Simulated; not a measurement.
# HfZrS3: one candidate of a structure search, part 2 of 3

Aim: relax a trial structure of HfZrS3 and see where it ends.

DFT PBE, scalar-relativistic, plane waves, PAW. The steps go on from the part before.

### 4 Spin check on a coarse mesh

input.yaml

```yaml
crystal:
  lattice:
    - [-2.2990080856, 3.3574045632, 4.0362865864]
    - [2.2990080856, -3.3574045632, 4.0362865864]
    - [2.2990080856, 3.3574045632, -4.0362865864]
  atoms:
    - { symbol: Zr, position: [0.5, 0.5, 0.0], spin: 1.0 }
    - { symbol: Hf, position: [0.0, 0.5, 0.5] }
    - { symbol: S, position: [0.8169895793, 0.8169895793, 0.0] }
    - { symbol: S, position: [0.1830104207, 0.1830104207, 0.0] }
    - { symbol: S, position: [0.5, 0.0, 0.5] }
basis:
  ecutwfc: 420
kpoints:
  mp_grid: { grid: [4, 4, 4] }
hamiltonian:
  xc: pbe
scf:
  occupations: { method: gaussian, width: 0.1 }
  lower_state_search: "off"
output:
  forces: true
  stress: true
  eigenvalues: true
  populations: true
magnetization:
  spin_polarized: true
```

Run with:

```bash
$ dft run input.yaml --threads 1 --pin off --max-ram 2560MiB --backend cpu --events-out ev --progress --plain --runs-dir out
```

Output, shortened:

```text
[...]
SCF converged after 22 iterations
Magnetization: -0.0002 μB (27.9999 up, 28.0001 down)
Absolute magnetization: 0.0003 μB (∫|ρ↑−ρ↓|, with the PAW one-centre terms)
Spin contamination: 0.0000 ħ² per cell (⟨S²⟩ above its minimum at these occupations)
[...]
       -0.000000       0.033397       0.000000
       -0.000000       0.000000       0.043087
  P = ⅓ Tr σ = 0.0355 GPa (0.355 kbar)
--- Band table (eV; the first three rows and the last of 36) ---
[...]
--- Löwdin populations: 5 sites ---
  site symbol       q [e]    m [muB]
     0     Zr     11.4464    -0.0001
     1     Hf     25.1771    -0.0001
     2      S      6.4347     0.0000
     3      S      6.4347     0.0000
     4      S      6.2958     0.0000
  spilling = 0.003773 (of n_electrons = 56.000000)
```

Wall time 18 s (1 thread of Intel Xeon at 2.60GHz (Ice Lake), shared host); peak memory 0.55 GiB.

Site by site:

```
atom  Löwdin electrons
 Zr1             11.45
 Hf2             25.18
  S3              6.43
  S4              6.43
  S5              6.30
```

The Löwdin counts miss 0.21 of the 56 electrons, which the atomic orbitals do not span, so they are no charges.

The same cell is solved with trial moments on Zr. The largest site moment that stays is 0.00 μB and the cell's total 0.00 μB. The workflow keeps spin only above 0.25 μB on a site, so the next run goes without spin.

### 5 Final relaxation

The end of the coarse run is made exact in the group found at a tolerance of 0.06 Å and reduced to its primitive cell.

input.yaml

```yaml
crystal:
  lattice:
    - [-2.2990080856, 3.3574045632, 4.0362865864]
    - [2.2990080856, -3.3574045632, 4.0362865864]
    - [2.2990080856, 3.3574045632, -4.0362865864]
  atoms:
    - { symbol: Zr, position: [0.5, 0.5, 0.0] }
    - { symbol: Hf, position: [0.0, 0.5, 0.5] }
    - { symbol: S, position: [0.8169895793, 0.8169895793, 0.0] }
    - { symbol: S, position: [0.1830104207, 0.1830104207, 0.0] }
    - { symbol: S, position: [0.5, 0.0, 0.5] }
basis:
  ecutwfc: 420
kpoints:
  mp_grid: { grid: [10, 10, 10] }
hamiltonian:
  xc: pbe
scf:
  occupations: { method: gaussian, width: 0.1 }
output:
  forces: true
  stress: true
  eigenvalues: true
  write_density: true
  write_potential: true
  elf: true
  volumetric_format: npy
relax:
  adjacent_minimum: "off"
  f_tol: 0.01
  max_steps: 80
  cell: { stress_tol: 0.05 }
```

Run with:

```bash
$ dft run input.yaml --threads 1 --pin off --max-ram 2560MiB --backend cpu --events-out ev --progress --plain --runs-dir out
```

Output:

```text
Warning: RAYON_NUM_THREADS=1 ignored (pool sized by the plan → 1); use --threads N
Engine: dft, x86_64-unknown-linux-gnu
Pseudopotentials: kind: paw
Pseudopotential: Zr, paw, valence charge 12, recommended cutoff 420 eV (normal), Zr.paw
Pseudopotential: Hf, paw, valence charge 26, recommended cutoff 420 eV (normal), Hf.paw
Pseudopotential: S, paw, valence charge 6, recommended cutoff 420 eV (normal), S.paw
Functional definition: PBE
  parameter kappa = 0.804
  parameter beta = 0.06672455060314922
  exchange = pbe_x(kappa = kappa, mu = beta*pi^2/3)
  correlation = pbe_c(beta = beta)
Crystal: 5 atoms, lattice volume = 124.620 Å³
Basis set: ecut = 420 eV, 2477 PW (Γ), exchange–correlation on 80×80×80 points (8 copies of the dense FFT grid, shifted against one another)
Bands: 34, of which v1, the nominal top of the filled ones, is band 28 counted from 1 (27 counted from 0)
Symmetry: 8 space group operations
Space group: Immm (ITA 71), of the structure as read, at distance tolerance 5.0e-5 Å
k-points: 171 of 1000
Non-local potential: Zr, projectors of the file, l = 0: 3, l = 1: 2, l = 2: 2, l = 3: 2
Non-local potential: Hf, projectors of the file, l = 0: 3, l = 1: 2, l = 2: 2, l = 3: 3
Non-local potential: S, projectors of the file, l = 0: 2, l = 1: 2, l = 2: 2
PAW form: soft (Blöchl's): semilocal exchange-correlation on the pseudo side does not see the compensation charge
PAW one-centre angular grid: Zr, 590 points (default); XC on 64 Gauss nodes
PAW one-centre angular grid: Hf, 590 points (default); XC on 64 Gauss nodes
PAW one-centre angular grid: S, 110 points (default); XC on 64 Gauss nodes
Initial density: superposition of atomic densities (neutral atoms: chi_scale 0, normalization atom), corrected by the library's trained network
Initial wavefunctions: pseudopotential atomic-orbital guess
Functional: x = pbe(κ = 0.804, μ = 0.2195149727645171), c = pbe(β = 0.06672455060314922)
SCF iter   1: F=—  HF=-22614.487303 eV  |F-HF|=—  |Δ(HF+E_count)|=         —  Δρ=5.88e-3  dr2=7.31e-2  ethr=1.77e-3  ⟨swp⟩=5.5  Hψ=20613  notcnv=0
preconditioner: auto → Kerker (q_TF=auto, 2.388 Å⁻¹)  [metal: Δε(μ)=0.020 eV  Ē_g=9.548 eV  σ=0.100 eV  W_gap=0.11  n_scr=24 (ndim 8)  ℏωp=21.0 eV  f_vac=0.001  D(μ)=1.71/eV (n_scr^D=10)]
SCF iter   2: F=—  HF=-22614.474972 eV  |F-HF|=—  |Δ(HF+E_count)|=   1.23e-2  Δρ=3.19e-3  dr2=1.91e-2  ethr=1.31e-4  ⟨swp⟩=1.0  Hψ=7182  notcnv=0  defer=1
SCF iter   3: F=—  HF=-22614.471449 eV  |F-HF|=—  |Δ(HF+E_count)|=   3.52e-3  Δρ=8.96e-4  dr2=1.91e-3  ethr=3.41e-5  ⟨swp⟩=2.5  Hψ=9387  notcnv=0  defer=1
SCF iter   4: F=—  HF=-22614.471211 eV  |F-HF|=—  |Δ(HF+E_count)|=   2.38e-4  Δρ=5.44e-4  dr2=4.44e-4  ethr=3.41e-6  ⟨swp⟩=2.0  Hψ=10416  notcnv=0  defer=1
SCF iter   5: F=—  HF=-22614.471006 eV  |F-HF|=—  |Δ(HF+E_count)|=   2.05e-4  Δρ=2.40e-4  dr2=7.61e-5  ethr=7.93e-7  ⟨swp⟩=2.0  Hψ=10372  notcnv=0  defer=1
SCF iter   6: F=—  HF=-22614.471035 eV  |F-HF|=—  |Δ(HF+E_count)|=   2.90e-5  Δρ=7.47e-5  dr2=9.11e-6  ethr=1.36e-7  ⟨swp⟩=2.0  Hψ=9005  notcnv=0  defer=1
SCF iter   7: F=—  HF=-22614.471042 eV  |F-HF|=—  |Δ(HF+E_count)|=   7.17e-6  Δρ=1.94e-5  dr2=6.24e-7  ethr=1.63e-8  ⟨swp⟩=2.0  Hψ=9210  notcnv=0  defer=1
SCF iter   8: F=-22614.471042 eV  HF=-22614.471042 eV  |F-HF|=1.18e-8  |Δ(HF+E_count)|=   5.06e-7  Δρ=4.98e-6  dr2=4.03e-8  ethr=1.79e-10  ⟨swp⟩=12.3  Hψ=40443  notcnv=0
SCF 1 converged in 8 iterations: F = -22614.471042 eV  dr2 = 4.03e-8
relax step   1: F+E_penalty+E_count = -22614.47104231 eV  Δ(F+E_penalty+E_count) = +0.000e0 eV  max|allowed force component| = 1.288e-2 eV/Å  Δτ_max = 0.0000 Å  P = +0.118 GPa  Ω = 124.620 Å³  (8 SCF iters, dr2 threshold 1.00e-7 eV, accepted)
Crystal: 5 atoms, lattice volume = 125.667 Å³
Basis set: ecut = 420 eV, 2493 PW (Γ), exchange–correlation on 80×80×80 points (8 copies of the dense FFT grid, shifted against one another)
Initial density: handed on by an earlier stage of this run
Initial wavefunctions: those handed on with the density
iter 1 solved again at ethr=4.62e-6 eV; its pass at ethr=3.10e-3 eV (dr2=2.58e-3 eV) is discarded
SCF iter   1: F=—  HF=-22614.471734 eV  |F-HF|=—  |Δ(HF+E_count)|=         —  Δρ=8.30e-4  dr2=2.36e-3  ethr=4.62e-6  ⟨swp⟩=2.0  Hψ=29318  notcnv=0
preconditioner: auto → Kerker (q_TF=auto, 2.384 Å⁻¹)  [metal: Δε(μ)=0.004 eV  Ē_g=9.516 eV  σ=0.100 eV  W_gap=0.02  n_scr=24 (ndim 8)  ℏωp=20.9 eV  f_vac=0.001  D(μ)=1.66/eV (n_scr^D=4)]
SCF iter   2: F=—  HF=-22614.471362 eV  |F-HF|=—  |Δ(HF+E_count)|=   3.72e-4  Δρ=3.45e-4  dr2=3.64e-4  ethr=4.21e-6  ⟨swp⟩=2.0  Hψ=7209  notcnv=0
SCF iter   3: F=—  HF=-22614.471293 eV  |F-HF|=—  |Δ(HF+E_count)|=   6.89e-5  Δρ=1.47e-4  dr2=6.41e-5  ethr=6.49e-7  ⟨swp⟩=2.0  Hψ=7077  notcnv=0
SCF iter   4: F=—  HF=-22614.471275 eV  |F-HF|=—  |Δ(HF+E_count)|=   1.79e-5  Δρ=5.01e-5  dr2=5.17e-6  ethr=1.14e-7  ⟨swp⟩=2.0  Hψ=9216  notcnv=0
SCF iter   5: F=—  HF=-22614.471274 eV  |F-HF|=—  |Δ(HF+E_count)|=   1.27e-6  Δρ=3.27e-5  dr2=1.96e-6  ethr=9.23e-9  ⟨swp⟩=2.0  Hψ=10604  notcnv=0
SCF iter   6: F=—  HF=-22614.471274 eV  |F-HF|=—  |Δ(HF+E_count)|=   9.06e-8  Δρ=1.25e-5  dr2=2.80e-7  ethr=3.50e-9  ⟨swp⟩=2.0  Hψ=9201  notcnv=0
SCF iter   7: F=-22614.471274 eV  HF=-22614.471274 eV  |F-HF|=1.83e-8  |Δ(HF+E_count)|=   2.08e-7  Δρ=3.71e-6  dr2=3.13e-8  ethr=2.44e-10  ⟨swp⟩=8.6  Hψ=36959  notcnv=0
SCF 2 converged in 7 iterations: F = -22614.471274 eV  dr2 = 3.13e-8
relax step   2: F+E_penalty+E_count = -22614.47127422 eV  Δ(F+E_penalty+E_count) = -2.319e-4 eV  max|allowed force component| = 2.118e-2 eV/Å  Δτ_max = 0.0001 Å  P = -0.107 GPa  Ω = 125.667 Å³  energy of the carried Pulay correction = -1.219e-4 eV  (7 SCF iters, dr2 threshold 1.37e-7 eV, accepted)
Crystal: 5 atoms, lattice volume = 125.290 Å³
Basis set: ecut = 420 eV, 2481 PW (Γ), exchange–correlation on 80×80×80 points (8 copies of the dense FFT grid, shifted against one another)
iter 1 solved again at ethr=3.92e-7 eV; its pass at ethr=3.10e-3 eV (dr2=2.19e-4 eV) is discarded
SCF iter   1: F=—  HF=-22614.471513 eV  |F-HF|=—  |Δ(HF+E_count)|=         —  Δρ=2.68e-4  dr2=1.83e-4  ethr=3.92e-7  ⟨swp⟩=2.0  Hψ=28913  notcnv=0
preconditioner: auto → Kerker (q_TF=auto, 2.386 Å⁻¹)  [metal: Δε(μ)=0.013 eV  Ē_g=9.509 eV  σ=0.100 eV  W_gap=0.07  n_scr=24 (ndim 8)  ℏωp=21.0 eV  f_vac=0.000  D(μ)=1.69/eV (n_scr^D=6)]
SCF iter   2: F=—  HF=-22614.471484 eV  |F-HF|=—  |Δ(HF+E_count)|=   2.91e-5  Δρ=1.29e-4  dr2=3.73e-5  ethr=3.27e-7  ⟨swp⟩=2.0  Hψ=7177  notcnv=0
SCF iter   3: F=—  HF=-22614.471466 eV  |F-HF|=—  |Δ(HF+E_count)|=   1.83e-5  Δρ=4.95e-5  dr2=6.67e-6  ethr=6.67e-8  ⟨swp⟩=2.6  Hψ=8713  notcnv=0
SCF iter   4: F=—  HF=-22614.471465 eV  |F-HF|=—  |Δ(HF+E_count)|=   5.89e-7  Δρ=2.85e-5  dr2=1.66e-6  ethr=1.19e-8  ⟨swp⟩=2.0  Hψ=10593  notcnv=0
SCF iter   5: F=—  HF=-22614.471464 eV  |F-HF|=—  |Δ(HF+E_count)|=   8.28e-7  Δρ=1.29e-5  dr2=2.81e-7  ethr=2.96e-9  ⟨swp⟩=2.0  Hψ=10495  notcnv=0
SCF iter   6: F=-22614.471464 eV  HF=-22614.471464 eV  |F-HF|=2.55e-8  |Δ(HF+E_count)|=   1.14e-7  Δρ=4.61e-6  dr2=4.32e-8  ethr=8.11e-11  ⟨swp⟩=6.1  Hψ=36286  notcnv=0
SCF 3 converged in 6 iterations: F = -22614.471464 eV  dr2 = 4.32e-8
relax step   3: F+E_penalty+E_count = -22614.47146433 eV  Δ(F+E_penalty+E_count) = -1.901e-4 eV  max|allowed force component| = 2.075e-2 eV/Å  Δτ_max = 0.0027 Å  P = +0.001 GPa  Ω = 125.290 Å³  energy of the carried Pulay correction = -7.816e-5 eV  (6 SCF iters, dr2 threshold 4.54e-8 eV, accepted)
Crystal: 5 atoms, lattice volume = 125.282 Å³
iter 1 solved again at ethr=2.74e-8 eV; its pass at ethr=3.10e-3 eV (dr2=1.53e-5 eV) is discarded
SCF iter   1: F=—  HF=-22614.471506 eV  |F-HF|=—  |Δ(HF+E_count)|=         —  Δρ=7.25e-5  dr2=1.55e-5  ethr=2.74e-8  ⟨swp⟩=2.0  Hψ=25067  notcnv=0
preconditioner: auto → Kerker (q_TF=auto, 2.386 Å⁻¹)  [metal: Δε(μ)=0.013 eV  Ē_g=9.511 eV  σ=0.100 eV  W_gap=0.08  n_scr=24 (ndim 8)  ℏωp=21.0 eV  f_vac=0.000  D(μ)=1.69/eV (n_scr^D=6)]
SCF iter   2: F=—  HF=-22614.471496 eV  |F-HF|=—  |Δ(HF+E_count)|=   1.08e-5  Δρ=3.73e-5  dr2=2.61e-6  ethr=2.74e-8  ⟨swp⟩=2.0  Hψ=6235  notcnv=0
SCF iter   3: F=—  HF=-22614.471495 eV  |F-HF|=—  |Δ(HF+E_count)|=   3.30e-7  Δρ=1.33e-5  dr2=3.16e-7  ethr=4.67e-9  ⟨swp⟩=2.0  Hψ=8707  notcnv=0
SCF iter   4: F=—  HF=-22614.471495 eV  |F-HF|=—  |Δ(HF+E_count)|=   3.19e-8  Δρ=6.48e-6  dr2=5.49e-8  ethr=5.65e-10  ⟨swp⟩=2.0  Hψ=10610  notcnv=0
SCF iter   5: F=-22614.471495 eV  HF=-22614.471495 eV  |F-HF|=5.49e-10  |Δ(HF+E_count)|=   2.00e-8  Δρ=2.02e-6  dr2=4.91e-9  ethr=4.80e-11  ⟨swp⟩=8.9  Hψ=41050  notcnv=0
SCF 4 converged in 5 iterations: F = -22614.471495 eV  dr2 = 4.91e-9
relax step   4: F+E_penalty+E_count = -22614.47149514 eV  Δ(F+E_penalty+E_count) = -3.081e-5 eV  max|allowed force component| = 2.143e-4 eV/Å  Δτ_max = 0.0014 Å  P = +0.006 GPa  Ω = 125.282 Å³  energy of the carried Pulay correction = -7.723e-5 eV  (5 SCF iters, dr2 threshold 2.69e-8 eV, accepted)
Initial wavefunctions: pseudopotential atomic-orbital guess (no wavefunctions were taken with the density)
iter 1 solved again at ethr=2.68e-7 eV; its pass at ethr=3.10e-3 eV (dr2=1.50e-4 eV) is discarded
SCF iter   1: F=—  HF=-22614.471569 eV  |F-HF|=—  |Δ(HF+E_count)|=         —  Δρ=7.15e-6  dr2=1.24e-8  ethr=2.68e-7  ⟨swp⟩=3.0  Hψ=34743  notcnv=0
eigensolver tolerance schedule: the retry pair's looser diagonalisation over-reported the residual by 12090.04 of it (diagonalisation noise at an unbounded share of the residual, at the tolerance the schedule requests for it); recorded, not acted on — ethr = c·dr2/N_el stays at c = 1.0e-1
preconditioner: auto → Kerker (q_TF=auto, 2.386 Å⁻¹)  [metal: Δε(μ)=0.013 eV  Ē_g=9.511 eV  σ=0.100 eV  W_gap=0.07  n_scr=24 (ndim 8)  ℏωp=21.0 eV  f_vac=0.000  D(μ)=1.69/eV (n_scr^D=6)]
SCF iter   2: F=—  HF=-22614.471560 eV  |F-HF|=—  |Δ(HF+E_count)|=   9.23e-6  Δρ=3.89e-6  dr2=7.48e-9  ethr=2.22e-11  ⟨swp⟩=3.1  Hψ=14758  notcnv=0
SCF iter   3: F=—  HF=-22614.471560 eV  |F-HF|=—  |Δ(HF+E_count)|=   4.16e-8  Δρ=2.20e-6  dr2=2.25e-9  ethr=1.34e-11  ⟨swp⟩=2.0  Hψ=10200  notcnv=0
SCF iter   4: F=—  HF=-22614.471560 eV  |F-HF|=—  |Δ(HF+E_count)|=   1.77e-8  Δρ=8.79e-7  dr2=5.52e-10  ethr=4.02e-12  ⟨swp⟩=2.0  Hψ=9213  notcnv=0
SCF iter   5: F=—  HF=-22614.471560 eV  |F-HF|=—  |Δ(HF+E_count)|=   2.38e-9  Δρ=1.96e-7  dr2=5.99e-11  ethr=1.00e-12  ⟨swp⟩=2.1  Hψ=10263  notcnv=0
SCF iter   6: F=-22614.471560 eV  HF=-22614.471560 eV  |F-HF|=1.09e-11  |Δ(HF+E_count)|=  9.09e-11  Δρ=3.04e-8  dr2=1.65e-12  ethr=1.00e-12  ⟨swp⟩=5.4  Hψ=25805  notcnv=0
SCF 5 converged in 6 iterations: F = -22614.471560 eV  dr2 = 1.65e-12
relax step   5: F+E_penalty+E_count = -22614.47155989 eV  Δ(F+E_penalty+E_count) = -6.475e-5 eV  max|allowed force component| = 2.224e-4 eV/Å  Δτ_max = 0.0000 Å  P = +0.006 GPa  Ω = 125.282 Å³  stress off target by 1.77e-2 GPa  SCF on the basis re-selected at this cell (its energy is not comparable with the rows above)  (6 SCF iters)
basis re-selected at this cell: Δ(F+E_penalty+E_count) = -6.475e-5 eV, ΔP = +0.000 GPa vs the last step (what re-selecting the basis moved, of the pressure what is left beyond the Pulay correction that the steps carried, after the strain that the cell walked since its last selection, with what the two solves' SCF thresholds leave and, on support functions, any second-order correction that the steps lacked; it is no measure of the basis error at this ecutwfc). This SCF's stress stands 1.77e-2 GPa from its target on what of the cell is left free (relax.cell.stress_tol is 5.00e-2 GPa) and its largest allowed force component is 2.22e-4 eV/Å (relax.f_tol is 1.00e-2 eV/Å): within both
SCF converged after 6 iterations
Free energy (F): -22614.471560 eV
Harris-Foulkes:  -22614.471560 eV  (|F-HF|=1.09e-11)
Internal energy: -22614.463119 eV  (E = F + TS)
E sigma→0 (E₀):  -22614.467340 eV
Entropy (-TS):   -0.008441 eV (-1.688 meV/atom)
Fermi energy:    8.477296 eV
--- Per-component energies (eV) ---
  E_band       = -429.025419
  E_kinetic    = 1070.474200
  E_local      = -8635.845642  (includes V_loc(G=0)·N_el)
  E_nonlocal   = -1080.733027
  E_hartree    = 3799.465862
  E_xc         = -750.096983
  E_vxc        = -715.274475  (∫ρ·V_xc dr)
  E_paw        = -11679.783805  (= ΣΔE_a)
  E_vpaw       = 1333.421824  (= ΣTr[D̂ρ^β])
  E_aug_tail   = 0.000028  (compensation charges beyond the density's cutoff)
  E_ewald      = -5337.943753
  E_smearing   = -0.008441  (= −TS)
  E_closure    = 0.000000  (closes the sum)
  Σ components = -22614.471560   (vs F -22614.471560, Δ=0.00e0)
--- Forces (eV/Å), atoms counted from 1 ---
  atom   1  Zr     0.00000000     0.00000000     0.00000000
  atom   2  Hf     0.00000000     0.00000000     0.00000000
  atom   3  S      0.00000000     0.00000000    -0.00022239
  atom   4  S      0.00000000     0.00000000     0.00022239
  atom   5  S      0.00000000     0.00000000     0.00000000
  max |Σ_I F_I| component: 0.00e0 eV/Å
--- Stress (GPa, compression-positive) ---
        0.017672       0.000000       0.000000
        0.000000      -0.006118       0.000000
        0.000000       0.000000       0.006659
  P = ⅓ Tr σ = 0.0061 GPa (0.061 kbar)
--- Band table (eV; the first three rows and the last of 171) ---
  k-point 0: bands = ["-55.2935", "-40.5461", "-24.0397", "-23.7250", "-23.7172", "-18.8076", "-18.6380", "-18.5769", "-5.3457", "-5.3403", "-5.2769", "-5.2764", "-5.2555", "-5.1910", "-5.1903", "-4.8242", "-3.8579", "-3.0948", "3.4340", "4.5067", "5.1669", "5.6095", "5.8814", "5.9678", "6.5966", "6.9433", "7.4673", "8.0174", "8.1645", "9.0825", "9.2636", "10.5342", "10.6466", "11.0406"]
  k-point 1: bands = ["-55.2935", "-40.5460", "-24.0396", "-23.7248", "-23.7183", "-18.8142", "-18.6379", "-18.5772", "-5.3457", "-5.3402", "-5.2774", "-5.2764", "-5.2539", "-5.1930", "-5.1902", "-4.7539", "-3.8033", "-3.1210", "3.4672", "4.4758", "5.2405", "5.4680", "5.5900", "6.0926", "6.4434", "6.6823", "7.4776", "7.7724", "8.4631", "9.2146", "9.6459", "10.4430", "10.6476", "10.9895"]
  k-point 2: bands = ["-55.2935", "-40.5457", "-24.0393", "-23.7242", "-23.7212", "-18.8315", "-18.6376", "-18.5780", "-5.3457", "-5.3400", "-5.2785", "-5.2766", "-5.2495", "-5.1968", "-5.1900", "-4.5681", "-3.6474", "-3.1883", "3.5524", "4.3691", "4.8856", "5.3831", "5.5052", "5.5277", "6.3808", "6.5338", "7.3913", "7.5638", "9.1051", "9.4239", "10.1779", "10.4213", "10.4688", "10.8710"]
  k-point 170: bands = ["-55.2935", "-40.5461", "-24.0402", "-23.7253", "-23.7173", "-18.8078", "-18.6393", "-18.5774", "-5.3457", "-5.3407", "-5.2770", "-5.2765", "-5.2554", "-5.1910", "-5.1902", "-4.3211", "-4.1967", "-3.3348", "3.3725", "4.4121", "4.8689", "5.2763", "6.0959", "6.8785", "7.1397", "7.2894", "7.6930", "8.0412", "8.4592", "8.7274", "8.9281", "9.0692", "10.5385", "11.4016"]
--- Relaxed structure (4 steps of the walk, 4 accepted, 1 SCFs on fresh bases) ---
  F+E_penalty+E_count = -22614.47155989 eV   max|allowed force component| = 2.224e-4 eV/Å   (the final SCF, on the basis selected at the relaxed cell)
  cell:  # Å, volume = 125.2821 Å³
    - [-2.29776228382857, 3.373559897667455, 4.040503655268203]
    - [2.29776228382857, -3.373559897667455, 4.040503655268203]
    - [2.29776228382857, 3.373559897667455, -4.040503655268203]
  atoms:
    - { symbol: Zr, position: [0.5, 0.5, -2.77554120988133e-35] }
    - { symbol: Hf, position: [2.6861377389273143e-20, 0.5, 0.5] }
    - { symbol: S, position: [0.8171410601580001, 0.8171410601580001, 4.492647860913292e-34] }
    - { symbol: S, position: [0.18285893984199977, 0.18285893984199977, -2.9093877394042063e-34] }
    - { symbol: S, position: [0.5, 2.6861377389273113e-20, 0.5] }
```

Wall time 2.5 min (1 thread of Intel Xeon at 2.60GHz (Ice Lake), shared host); peak memory 0.88 GiB.

Relaxation path:

| step | E - E(step 1) (eV/cell) | largest force component (eV/Å) | pressure (GPa) | volume (Å³) |
| --- | --- | --- | --- | --- |
| 1 | 0.0000 | 0.0129 | 0.12 | 124.62 |
| 2 | -0.0002 | 0.0212 | -0.11 | 125.67 |
| 3 | -0.0004 | 0.0207 | 0.00 | 125.29 |
| 4 | -0.0005 | 0.0002 | 0.01 | 125.28 |
| 5 | -0.0005 | 0.0002 | 0.01 | 125.28 |

Step 1 is the start. Step 5 repeats the geometry before it on a plane-wave basis chosen anew for that cell, so its energy need not be comparable with the rows above.

Lengths and angles in the start's conventional setting:

|  | before | after | change |
| --- | --- | --- | --- |
| a (Å) | 4.598 | 4.596 | -0.1 % |
| b (Å) | 6.715 | 6.747 | +0.5 % |
| c (Å) | 8.073 | 8.081 | +0.1 % |
| volume (Å³/atom) | 24.92 | 25.06 | +0.5 % |
| shortest distance (Å) | 2.299 | 2.298 | -0.1 % |
| space group (0.01 Å) | Immm | Immm | same |

Forces and stress were held to the start's 8 operations: a distortion of lower symmetry was not tested.

The maps below are laid out on this run's own conventional cell (a, b, c = 4.596, 6.747, 8.081 Å).

Density in a lattice plane of the grid's cell (edges 4.60 and 8.08 Å, at 0.000 of the third edge), which holds Zr and Hf and S.

Ten even steps from ' ' (0.02 e/Å³) to '@' (34.56 e/Å³):
```
            --++--          
                            
                            
                            
                            
                            
                            
                            
....                      ..
  ..                      ..
....                      ..
                            
                            
                            
                            
                            
                            
                            
            --++--          
          ..**@@**..        
```
Columns run along the first of these edges and rows up along the second, over one cell in 14 and 20 even steps from the bottom left corner. Atoms in the plane (fractional): Zr at (0.00, 0.50), Hf at (0.50, 0.00), S at (0.00, 0.82), S at (0.00, 0.18), S at (0.50, 0.50).

ELF in the same plane.

Values, 12 rows by 6 columns:
```
0.79 0.81 0.31 0.75 0.31 0.81
0.04 0.87 0.40 0.03 0.40 0.87
0.78 0.78 0.17 0.04 0.17 0.78
0.54 0.29 0.24 0.60 0.24 0.29
0.79 0.26 0.82 0.79 0.82 0.26
0.00 0.70 0.85 0.00 0.85 0.70
0.79 0.26 0.82 0.79 0.82 0.26
0.54 0.29 0.24 0.60 0.24 0.29
0.78 0.78 0.17 0.04 0.17 0.78
0.04 0.87 0.40 0.03 0.40 0.87
0.79 0.81 0.31 0.75 0.31 0.81
0.15 0.14 0.65 0.77 0.65 0.14
```
Columns run along the first of these edges and rows up along the second, over one cell in 6 and 12 even steps from the bottom left corner. Atoms in the plane (fractional): Zr at (0.00, 0.50), Hf at (0.50, 0.00), S at (0.00, 0.82), S at (0.00, 0.18), S at (0.50, 0.50).

Both are smooth fields of the valence electrons: close to the nuclei they are not physical.

Maxima of ELF outside the ion cores: 0.90 on the S–Hf line, 0.9 Å from S; 0.90 in the shell around S, 0.8 Å from S; 0.87 beside S, off the lines to its neighbours, 0.9 Å from S.

[end of part 2 of 3]
